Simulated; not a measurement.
# InBi: the cost of one run

Method: DFT PBE, scalar-relativistic, plane waves, PAW.

The COD entry's cell or inner coordinates are ideal or old and differ from later refinements, so a difference from it is no clean test against experiment.

1 further run of the same task is left out (set aside as unsound or not needed).

## 1. The structure to begin with

The structure is tetragonal, space group P4/nmm (No. 129). Conventional cell: a = 4.972 Å, b = 4.972 Å, c = 4.830 Å, α = 90.00°, β = 90.00°, γ = 90.00°. In (site symmetry -4m2) has 4 Bi at 3.11 Å and 4 In at 3.52 Å as nearest neighbours. Around Bi (site symmetry 4mm) lie 4 In at 3.11 Å.

Coordinates:

```
In Bi
1.0
     4.97200    0.00000    0.00000
     0.00000    4.97200    0.00000
     0.00000    0.00000    4.83000
In Bi
2 2
Direct
  0.00000 0.00000 0.00000
  0.50000 0.50000 0.00000
  0.00000 0.50000 0.38550
  0.50000 0.00000 0.61450
```

The structure comes from the Crystallography Open Database.

## 2. A distortion that keeps the symmetry

What differs from the listed cell: strain xx, yy, zz, yz, xz, xy = -4.5, -4.5, +4.5, +0.0, +0.0, +0.0 %; atoms moved by 0.15 Å root mean square, at most 0.21 Å.

Input file input.yaml:

```yaml
crystal:
  lattice:
    - [4.74905552, 0.0, 0.0]
    - [0.0, 4.74905552, 0.0]
    - [0.0, 0.0, 5.0481228]
  atoms:
    - { symbol: In, position: [0.0, 0.0, 0.0] }
    - { symbol: In, position: [0.5, 0.5, 0.0] }
    - { symbol: Bi, position: [0.0, 0.5, 0.3415803241] }
    - { symbol: Bi, position: [0.5, 0.0, 0.6584196759] }
basis:
  ecutwfc: 420
kpoints:
  mp_grid: { grid: [8, 8, 10] }
hamiltonian:
  xc: pbe
scf:
  occupations: { method: gaussian, width: 0.1 }
output:
  forces: true
  stress: true
  eigenvalues: true
```

Command:

```
$ dft run input.yaml --threads 1 --pin off --max-ram 1331MiB --backend cpu --events-out ev --progress --plain --runs-dir out
```

Q: Estimate wall time and peak memory on 1 thread of an Arm CPU, shared host.

About 24 s, with a peak of 0.52 GiB.
